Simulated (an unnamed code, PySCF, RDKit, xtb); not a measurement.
# GaGeH5OF+: a search for the lowest isomer, part 2 of 2

Task: start from the formula GaGeH5OF+ (charge +1), draw up candidate structures, narrow them down in stages, and characterise the one that lies lowest at 200 K.

xtb, the unnamed code and PySCF; isolated molecules.

### Step 11. c765c at MP2/def2-TZVPP

input.yaml

```yaml
crystal:
  periodic: [false, false, false]
  atoms:
    - symbol: F
      position_ang: [2.113203, -0.695389, -2.992191]
    - symbol: Ga
      position_ang: [1.568122, -0.315361, -1.394859]
    - symbol: Ge
      position_ang: [0.800195, -1.076034, 0.798737]
    - symbol: O
      position_ang: [1.751901, 1.638187, -1.838999]
    - symbol: H
      position_ang: [1.592000, 2.454698, -1.342131]
    - symbol: H
      position_ang: [2.064658, 1.849953, -2.735622]
    - symbol: H
      position_ang: [-0.568795, -0.414163, 0.953611]
    - symbol: H
      position_ang: [1.860929, -0.540079, 1.759821]
    - symbol: H
      position_ang: [0.767289, -2.595274, 0.660523]
basis:
  gaussian:
    orbitals: def2-TZVPP
total_charge: 1
correlation:
  method: mp2
  frozen_orbitals: {Ga: 9, H: 0, F: 1, O: 1, Ge: 9}
```

The run is started by

```sh
$ dft run input.yaml --threads 2 --pin off --max-ram 4350MiB --events-out events.jsonl --progress --plain --runs-dir runs
```

Output (excerpt; [...] marks lines left out):

```text
Warning: RAYON_NUM_THREADS=2 ignored (pool sized by the plan → 2); use --threads N
Functional definition: HF
  name "HF"
[...]
1435 factors; integrals over basis functions are off by at most 9.4e-4 eV
[...]
mean field -113627.94089283 eV, -4175.7498080269 hartree, gradient 3.3e-6 eV, S^2 0.000000; 0 other end points of the search recorded, 0 dependent functions left out
20 core orbitals not correlated: weight in the atoms' cores, before any rotation towards them, 1.000 or more for the frozen orbitals, at most 0.000 for the correlated occupied ones
reference -113627.94089283 eV, -4175.7498080269 hartree; 22, 22 occupied and 186, 186 virtual orbitals, 1435 factors
second order -26.41545488 eV of doubles, -0.00000000 eV of singles
Total energy: -113654.35634771 eV, -4176.7205580886 hartree
```

It took 3.9 s on 2 threads of Intel Xeon 6975P-C (Granite Rapids), shared host; peak memory 0.58 GiB.

### Step 12. c742a at CCSD(T)/def2-SVP

input.yaml

```yaml
crystal:
  periodic: [false, false, false]
  atoms:
    - {symbol: F, position_ang: [-0.284384, 1.469231, 0.344393]}
    - {symbol: Ga, position_ang: [0.834782, 1.915323, 2.104030]}
    - {symbol: Ge, position_ang: [0.567736, 0.022877, -0.306919]}
    - {symbol: O, position_ang: [1.624936, 0.203440, 1.167699]}
    - {symbol: H, position_ang: [1.302332, 0.465142, -1.559562]}
    - {symbol: H, position_ang: [-0.351858, -1.181961, -0.190620]}
    - {symbol: H, position_ang: [2.056966, -0.544981, 1.605723]}
    - {symbol: H, position_ang: [-0.039224, 1.343042, 3.234690]}
    - {symbol: H, position_ang: [1.718610, 3.063074, 1.588338]}
basis:
  gaussian: {orbitals: def2-SVP}
correlation: {method: ccsd_t, frozen_orbitals: {Ga: 9, H: 0, F: 1, O: 1, Ge: 9}}
total_charge: 1
```

The run is started by

```sh
$ dft run input.yaml --threads 2 --pin off --max-ram 4350MiB --events-out events.jsonl --progress --plain --runs-dir runs
```

Output (excerpt; [...] marks lines left out):

```text
Warning: RAYON_NUM_THREADS=2 ignored (pool sized by the plan → 2); use --threads N
Functional definition: HF
  name "HF"
[...]
1150 factors; integrals over basis functions are off by at most 1.4e-3 eV
[...]
mean field -113607.96449771 eV, -4175.0156890469 hartree, gradient 2.2e-6 eV, S^2 0.000000; 0 other end points of the search recorded, 0 dependent functions left out
20 core orbitals not correlated: weight in the atoms' cores, before any rotation towards them, 1.000 or more for the frozen orbitals, at most 0.000 for the correlated occupied ones
reference -113607.96449771 eV, -4175.0156890469 hartree; 22, 22 occupied and 75, 75 virtual orbitals, 1150 factors
second order -22.10672833 eV of doubles, -0.00000000 eV of singles
cycle   1  -21.57209958 eV  change    5.3e-1 eV  update   1.2e-1
[...]
cycle   8  -22.39493574 eV  change    5.5e-5 eV  update   3.8e-5
perturbative correction -0.53735790 eV, -0.0197475386 hartree
Total energy: -113630.89679135 eV, -4175.8584352940 hartree
```

It took 9.3 s on 2 threads of Intel Xeon 6975P-C (Granite Rapids), shared host; peak memory 0.61 GiB.

### Step 13. Free energies and the winner

Energies in kcal/mol from c960d; G adds the thermal terms to the CCSD(T)/def2-SVP + MP2/def2-TZVPP - MP2/def2-SVP energy.

| label | SMILES | spin | PBE0-D3(BJ)/def2-SVP | HF/def2-SVP | MP2/def2-SVP | CCSD(T)/def2-SVP + MP2/def2-TZVPP - MP2/def2-SVP | G | share at equilibrium | T1 |
| --- | --- | --- | --- | --- | --- | --- | --- | --- | --- |
| c960d | [F][GaH][OH+][GeH3] | singlet | 0.0 | 0.0 | 0.0 | 0.0 | 0.0 | 72.9 % | 0.013 |
| c418d | [F][GaH][OH+][GeH3] | singlet | 1.6 | 1.5 | 1.4 | 1.3 | 0.8 | 9.3 % | 0.013 |
| c765c | [OH2+][Ga]([F])[GeH3] | singlet | -4.1 | 3.4 | 1.5 | -0.5 | 0.8 | 9.2 % | 0.013 |
| c742a | [OH]1[GaH2][F][GeH2]1 ‡ | singlet | 0.0 | 1.3 | 2.2 | 1.3 | 0.8 | 8.7 % | 0.011 |

‡ marks the bonded skeleton alone, with all bonds drawn single: no Lewis structure was assigned that passes a check against the bond lengths.

Lowest found: c960d, `[F][GaH][OH+][GeH3]`, a singlet of point group Cs. Bond lengths: F1–Ga2 1.727 Å, Ga2–O4 1.891 Å, Ge3–O4 1.948 Å, Ga2–H5 1.524 Å, Ge3–H6 1.522 Å, O4–H7 0.969 Å, Ge3–H8 1.522 Å, Ge3–H9 1.526 Å. Some angles: F1–Ga2–O4 94.7°, Ga2–O4–Ge3 123.4°, F1–Ga2–H5 142.6°, O4–Ga2–H5 122.7°, Ga2–O4–H7 121.4°, Ge3–O4–H7 115.2°, O4–Ge3–H6 102.0°, O4–Ge3–H8 102.0°, O4–Ge3–H9 98.6°, H6–Ge3–H8 117.2°.

```xyz
9

F    -1.9674    0.2770    0.9987
Ga   -0.5314    1.2354    1.0301
Ge   -0.0899   -1.8664   -0.2355
O     0.5673   -0.1059    0.2764
H    -0.0010    2.6089    1.4234
H    -1.1351   -1.5212   -1.2862
H     1.5117    0.0442    0.1173
H    -0.5929   -2.4152    1.0916
H     1.2182   -2.4561   -0.7556
```

### Step 14. Density, orbitals and dipole (PBE0/def2-TZVPD)

input.yaml

```yaml
basis:
  gaussian: {orbitals: def2-TZVPD}
crystal:
  periodic: [false, false, false]
  atoms:
    - symbol: F
      position_ang: [-1.967391, 0.277011, 0.998658]
    - symbol: Ga
      position_ang: [-0.531405, 1.235411, 1.030089]
    - symbol: Ge
      position_ang: [-0.089855, -1.866422, -0.235514]
    - symbol: O
      position_ang: [0.567306, -0.105929, 0.276385]
    - symbol: H
      position_ang: [-0.001009, 2.608894, 1.423385]
    - symbol: H
      position_ang: [-1.135125, -1.521169, -1.286185]
    - symbol: H
      position_ang: [1.511665, 0.044200, 0.117310]
    - symbol: H
      position_ang: [-0.592920, -2.415198, 1.091643]
    - symbol: H
      position_ang: [1.218232, -2.456052, -0.755600]
total_charge: 1
hamiltonian: {xc: {name: PBE0}}
output: {forces: true, orbitals: {seedname: orbitals}}
```

The run is started by

```sh
$ dft run input.yaml --threads 2 --pin off --max-ram 4350MiB --events-out events.jsonl --progress --plain --runs-dir runs
```

Output (excerpt; [...] marks lines left out):

```text
Warning: RAYON_NUM_THREADS=2 ignored (pool sized by the plan → 2); use --threads N
Functional definition: PBE0
  name "PBE0"
[...]
1486 factors; their error is unknown
[...]
mean field -113719.77530966 eV, -4179.1246605979 hartree, gradient 1.1e-5 eV, S^2 0.000000; 0 other end points of the search recorded, 0 dependent functions left out
[...]
reference -113719.77534846 eV, -4179.1246620237 hartree; 42, 42 occupied and 191, 191 virtual orbitals, 1486 factors
[...]
Atom 4 at    -0.001009     2.608894     1.423385 Å, force    -0.020465    -0.037281    -0.008887 eV/Å
Atom 5 at    -1.135125    -1.521169    -1.286185 Å, force     0.022062     0.002743     0.025143 eV/Å
Atom 6 at     1.511665     0.044200     0.117310 Å, force    -0.229679    -0.044104     0.035785 eV/Å
Atom 7 at    -0.592920    -2.415198     1.091643 Å, force     0.010947     0.020984    -0.023142 eV/Å
Atom 8 at     1.218232    -2.456052    -0.755600 Å, force    -0.021332     0.012340     0.009659 eV/Å
Dipole moment:     0.732831     0.299305    -0.055017 e Å
```

Wall time 6.3 s (2 threads of Intel Xeon 6975P-C (Granite Rapids), shared host); peak memory 0.82 GiB.

### Step 15. Frequencies after a tight-binding relaxation (GFN2-xTB)

start.xyz

```xyz
9
c960d
F     -1.967391     0.277011     0.998658
Ga    -0.531405     1.235411     1.030089
Ge    -0.089855    -1.866422    -0.235514
O      0.567306    -0.105929     0.276385
H     -0.001009     2.608894     1.423385
H     -1.135125    -1.521169    -1.286185
H      1.511665     0.044200     0.117310
H     -0.592920    -2.415198     1.091643
H      1.218232    -2.456052    -0.755600
```

The run is started by

```sh
$ xtb start.xyz --gfn 2 --ohess tight --chrg 1
```

Output (excerpt; [...] marks lines left out):

```text
[...]
         ::                     SUMMARY                     ::
         :::::::::::::::::::::::::::::::::::::::::::::::::::::
         :: total energy             -14.122984989343 Eh    ::
         :: gradient norm              0.000194740210 Eh/a0 ::
         :: HOMO-LUMO gap              3.986090745414 eV    ::
         ::.................................................::
         :: SCC energy               -14.170392510886 Eh    ::
         :: -> isotropic ES            0.136406881966 Eh    ::
         :: -> anisotropic ES         -0.005521695418 Eh    ::
         :: -> anisotropic XC          0.001040258438 Eh    ::
         :: -> dispersion             -0.003834711163 Eh    ::
         :: repulsion energy           0.047407521543 Eh    ::
         :: add. restraining           0.000000000000 Eh    ::
         :: total charge               1.000000000000 e     ::
         :::::::::::::::::::::::::::::::::::::::::::::::::::::
[...]
          | TOTAL ENERGY              -14.122984989344 Eh   |
          | TOTAL ENTHALPY            -14.072159911493 Eh   |
          | TOTAL FREE ENERGY         -14.116483196400 Eh   |
          | GRADIENT NORM               0.000194722894 Eh/α |
[...]
```

### Step 16. Electronic excitations (TD-PBE0/def2-SVPD)

An in-house driver calls PySCF's response routines at TD-PBE0/def2-SVPD; it has no typed input.

Output:

```text
coarse grid: 37672 points
cycle   1  E = -4178.2613286289  dE = -7.302e-01  |g| = 9.780e-01  |ddm| = 3.582e+00
cycle   2  E = -4177.9699134133  dE =  2.914e-01  |g| = 1.664e+00  |ddm| = 2.512e+00
cycle   3  E = -4178.4062158781  dE = -4.363e-01  |g| = 2.115e-01  |ddm| = 1.569e+00
cycle   4  E = -4178.4127001565  dE = -6.484e-03  |g| = 4.701e-02  |ddm| = 1.996e-01
cycle   5  E = -4178.4129191314  dE = -2.190e-04  |g| = 2.524e-02  |ddm| = 5.869e-02
cycle   6  E = -4178.4130395975  dE = -1.205e-04  |g| = 2.948e-03  |ddm| = 2.341e-02
cycle   7  E = -4178.4130412712  dE = -1.674e-06  |g| = 7.963e-04  |ddm| = 3.796e-03
final grid: 76000 points
cycle   8  E = -4178.4130039213  dE = -3.061e-08  |g| = 1.006e-03  |ddm| = 3.263e-03
cycle   9  E = -4178.4130038277  dE =  9.351e-08  |g| = 1.297e-03  |ddm| = 1.841e-03
cycle  10  E = -4178.4130040398  dE = -2.120e-07  |g| = 1.329e-04  |ddm| = 1.016e-03
cycle  11  E = -4178.4130040427  dE = -2.907e-09  |g| = 1.072e-05  |ddm| = 1.197e-04
cycle  12  E = -4178.4130040427  dE = -3.092e-11  |g| = 3.694e-06  |ddm| = 2.128e-05
converged SCF energy = -4178.4130040427

Static polarisability (au): isotropic 52.902, principal 45.434 51.219 62.052

Singlet excitations
state   eV       nm        f      main configurations
  1   7.0173    176.7   0.00005   H->L 0.96
  2   7.2820    170.3   0.00257   H-1->L 0.94
  3   7.4600    166.2   0.00618   H->L+1 0.98
  4   7.7291    160.4   0.00084   H-1->L+1 0.97
  5   8.0228    154.5   0.03216   H-2->L+1 0.94
  6   8.2874    149.6   0.17191   H-2->L 0.65, H-4->L 0.20
  7   8.3007    149.4   0.00055   H->L+2 0.82, H-3->L 0.10
  8   8.3895    147.8   0.00125   H-3->L 0.81, H->L+2 0.10

Triplet excitations (Tamm-Dancoff, eV): 6.6126 6.8453 7.1245
```

The roots found:

| excited state | energy (eV) | strength |
| --- | --- | --- |
| 1 | 7.017 | 0.0001 |
| 2 | 7.282 | 0.0026 |
| 3 | 7.460 | 0.0062 |
| 4 | 7.729 | 0.0008 |
| 5 | 8.023 | 0.0322 |
| 6 | 8.287 | 0.1719 |
| 7 | 8.301 | 0.0006 |
| 8 | 8.389 | 0.0013 |

### Step 17. NMR shieldings (GIAO PBE0/pcSseg-1)

An in-house driver calls PySCF's response routines at GIAO PBE0/pcSseg-1; it has no typed input.

Output:

```text
coarse grid: 37672 points
cycle   1  E = -4178.3786168288  dE = -8.108e-01  |g| = 1.534e+00  |ddm| = 2.899e+00
cycle   2  E = -4177.9903727067  dE =  3.882e-01  |g| = 2.192e+00  |ddm| = 1.842e+00
cycle   3  E = -4178.5842156845  dE = -5.938e-01  |g| = 3.874e-01  |ddm| = 1.241e+00
cycle   4  E = -4178.6054472897  dE = -2.123e-02  |g| = 8.785e-02  |ddm| = 2.091e-01
cycle   5  E = -4178.6061136984  dE = -6.664e-04  |g| = 2.522e-02  |ddm| = 4.310e-02
cycle   6  E = -4178.6062227513  dE = -1.091e-04  |g| = 6.621e-03  |ddm| = 1.695e-02
cycle   7  E = -4178.6062289557  dE = -6.204e-06  |g| = 1.117e-03  |ddm| = 3.057e-03
final grid: 76000 points
cycle   8  E = -4178.6061588347  dE =  1.965e-08  |g| = 1.519e-03  |ddm| = 1.676e-03
cycle   9  E = -4178.6061585008  dE =  3.339e-07  |g| = 2.209e-03  |ddm| = 1.833e-03
cycle  10  E = -4178.6061591086  dE = -6.078e-07  |g| = 2.532e-04  |ddm| = 1.057e-03
cycle  11  E = -4178.6061591163  dE = -7.727e-09  |g| = 2.405e-05  |ddm| = 1.324e-04
cycle  12  E = -4178.6061591164  dE = -1.291e-10  |g| = 6.594e-06  |ddm| = 2.355e-05
converged SCF energy = -4178.6061591164

GIAO shielding tensors (ppm)
atom      isotropic    diamagn.    paramagn.     s11        s22        s33       span
  0 F      312.645     474.778    -162.133    189.452    347.143    401.340    211.888
  1 Ga    1618.523    2638.416   -1019.892   1390.314   1434.624   2030.632    640.318
  2 Ge    1295.781    2755.542   -1459.760   1135.409   1217.257   1534.678    399.270
  3 O      296.252     403.910    -107.658    258.058    280.233    350.467     92.409
  4 H       25.029      24.971       0.058     18.489     18.494     38.104     19.615
  5 H       24.992      27.088      -2.097     18.457     21.978     34.540     16.083
  6 H       27.716      32.688      -4.972     16.979     23.514     42.655     25.676
  7 H       24.991      26.555      -1.564     18.457     21.976     34.541     16.084
  8 H       25.191      26.412      -1.222     18.544     21.459     35.569     17.025
```

Isotropic shieldings, averaged over atoms that the bond graph makes equivalent (absolute, not shifts):

| atoms | shielding (ppm) |
| --- | --- |
| F1 | 312.6 |
| Ga2 | 1618.5 |
| Ge3 | 1295.8 |
| O4 | 296.3 |
| H5 | 25.03 |
| H6, H8, H9 | 25.06 |
| H7 | 27.72 |

### Step 18. One electron fewer at the same geometry (PBE0/def2-TZVPD)

Edit input.yaml of step 14 so:

```diff
@@ -1,3 +1 @@
-basis:
-  gaussian: {orbitals: def2-TZVPD}
 crystal:
@@ -23,4 +21,10 @@
       position_ang: [1.218232, -2.456052, -0.755600]
-total_charge: 1
-hamiltonian: {xc: {name: PBE0}}
-output: {forces: true, orbitals: {seedname: orbitals}}
+basis:
+  gaussian:
+    orbitals: def2-TZVPD
+hamiltonian:
+  xc: pbe0
+total_charge: 2
+magnetization:
+  spin_polarized: true
+  initial_magnetization: 1
```

The run is started by

```sh
$ dft run input.yaml --threads 2 --pin off --max-ram 4350MiB --events-out events.jsonl --progress --plain --runs-dir runs
```

Output (excerpt; [...] marks lines left out):

```text
Warning: RAYON_NUM_THREADS=2 ignored (pool sized by the plan → 2); use --threads N
Functional definition: PBE0
  name "PBE0"
[...]
1486 factors; their error is unknown
[...]
mean field -113702.89000640 eV, -4178.5041371483 hartree, gradient 2.8e-6 eV, S^2 0.762207; 18 other end points of the search recorded, 0 dependent functions left out
reference -113702.89004384 eV, -4178.5041385243 hartree; 42, 41 occupied and 191, 192 virtual orbitals, 1486 factors
Total energy: -113702.89004384 eV, -4178.5041385243 hartree
```

Run time: 75 s. Hardware: 2 threads of Intel Xeon 6975P-C (Granite Rapids), shared host; peak memory 1.6 GiB.

Difference from the parent: 16.89 eV.

### Step 19. One electron more at the same geometry (PBE0/def2-TZVPD)

input.yaml

```yaml
crystal:
  periodic: [false, false, false]
  atoms:
    - {symbol: F, position_ang: [-1.967391, 0.277011, 0.998658]}
    - {symbol: Ga, position_ang: [-0.531405, 1.235411, 1.030089]}
    - {symbol: Ge, position_ang: [-0.089855, -1.866422, -0.235514]}
    - {symbol: O, position_ang: [0.567306, -0.105929, 0.276385]}
    - {symbol: H, position_ang: [-0.001009, 2.608894, 1.423385]}
    - {symbol: H, position_ang: [-1.135125, -1.521169, -1.286185]}
    - {symbol: H, position_ang: [1.511665, 0.044200, 0.117310]}
    - {symbol: H, position_ang: [-0.592920, -2.415198, 1.091643]}
    - {symbol: H, position_ang: [1.218232, -2.456052, -0.755600]}
basis:
  gaussian:
    orbitals: def2-TZVPD
magnetization:
  spin_polarized: true
  initial_magnetization: 1
hamiltonian:
  xc: {name: PBE0}
scf:
  lower_state_search: off
```

The run is started by

```sh
$ dft run input.yaml --threads 2 --pin off --max-ram 4350MiB --events-out events.jsonl --progress --plain --runs-dir runs
```

Output (excerpt; [...] marks lines left out):

```text
Warning: RAYON_NUM_THREADS=2 ignored (pool sized by the plan → 2); use --threads N
Functional definition: PBE0
  name "PBE0"
[...]
1486 factors; their error is unknown
[...]
mean field -113724.35397406 eV, -4179.2929234110 hartree, gradient 2.7e-6 eV, S^2 0.753241; 0 other end points of the search recorded, 0 dependent functions left out
reference -113724.35402498 eV, -4179.2929252821 hartree; 43, 42 occupied and 190, 191 virtual orbitals, 1486 factors
Total energy: -113724.35402498 eV, -4179.2929252821 hartree
Checks for a lower state left out: stability, starts, cluster_reference, orbital_swaps, neighbouring_geometries, increment
```

Run time: 8.4 s. Hardware: 2 threads of Intel Xeon 6975P-C (Granite Rapids), shared host; peak memory 1.1 GiB.

Parent less the species with the added electron: 4.58 eV.

### Step 20. The triplet at the same geometry (PBE0/def2-TZVPD)

Edit input.yaml of step 19 so:

```diff
@@ -13,10 +13,5 @@
 basis:
-  gaussian:
-    orbitals: def2-TZVPD
-magnetization:
-  spin_polarized: true
-  initial_magnetization: 1
-hamiltonian:
-  xc: {name: PBE0}
-scf:
-  lower_state_search: off
+  gaussian: {orbitals: def2-TZVPD}
+total_charge: 1
+magnetization: {spin_polarized: true, initial_magnetization: 2}
+hamiltonian: {xc: {name: PBE0}}
```

The run is started by

```sh
$ dft run input.yaml --threads 2 --pin off --max-ram 4350MiB --events-out events.jsonl --progress --plain --runs-dir runs
```

Output (excerpt; [...] marks lines left out):

```text
Warning: RAYON_NUM_THREADS=2 ignored (pool sized by the plan → 2); use --threads N
Functional definition: PBE0
  name "PBE0"
[...]
1486 factors; their error is unknown
[...]
mean field -113713.02570654 eV, -4178.8766172581 hartree, gradient 7.2e-6 eV, S^2 2.012401; 6 other end points of the search recorded, 0 dependent functions left out
reference -113713.02575473 eV, -4178.8766190293 hartree; 43, 41 occupied and 190, 192 virtual orbitals, 1486 factors
Total energy: -113713.02575473 eV, -4178.8766190293 hartree
```

Wall time 36 s (2 threads of Intel Xeon 6975P-C (Granite Rapids), shared host); peak memory 1.6 GiB.

It lies 6.75 eV above the singlet.

### Step 21. Results

This closing draws on all 2 parts.

```
                                                       quantity                                                                                value
                                         lowest structure found                                                     [F][GaH][OH+][GeH3], singlet, Cs
                                                  next finalist                               [F][GaH][OH+][GeH3], singlet, 0.8 kcal/mol higher in G
                      share at equilibrium, among the finalists                                                                               72.9 %
                                                         funnel  46 starts, 29 minima at GFN2-xTB, 19 screening runs, 1 rescued, 6 relaxed, 4 ranked
harmonic wavenumbers, lowest and highest (PBE0-D3(BJ)/def2-SVP)                                                                     90 and 3829 cm⁻¹
                            rotational constants, same geometry                                                         0.2481, 0.0374, 0.03293 cm⁻¹
                                  HOMO energy (PBE0/def2-TZVPD)                                                                            -14.53 eV
                                  LUMO energy (PBE0/def2-TZVPD)                                                                             -6.21 eV
                                HOMO–LUMO gap (PBE0/def2-TZVPD)                                                                              8.32 eV
                          lowest excitation (TD-PBE0/def2-SVPD)                                                                  7.02 eV (f = 0.000)
                   strongest of the states computed, same level                                                                  8.29 eV (f = 0.172)
            lowest triplet excitation, same level, Tamm-Dancoff                                                                              6.61 eV
                                     vertical ionisation energy                                                                             16.89 eV
                 vertical recombination energy (electron added)                                                                              4.58 eV
                                  vertical triplet less singlet                                                                             +6.75 eV
```

`[F][GaH][OH+][GeH3]` comes out lowest. The next finalist is drawn with the same bonds. At 0.8 kcal/mol the two aren't resolved. The thermal terms turn the order: in electronic energy alone `[OH2+][Ga]([F])[GeH3]` is lowest. With modes this soft, harmonic terms can't settle so small a difference. HF/def2-SVP and MP2/def2-SVP already put its bonding pattern lowest among the structures in one piece; PBE0-D3(BJ)/def2-SVP favours the singlet [OH2+][Ga]([F])[GeH3]. 5 minima inside the window were never screened. Lowest found is not proven lowest: the search is finite, and each finalist counts with one conformer. Patterns outside the rules of the enumeration were met only by chance.
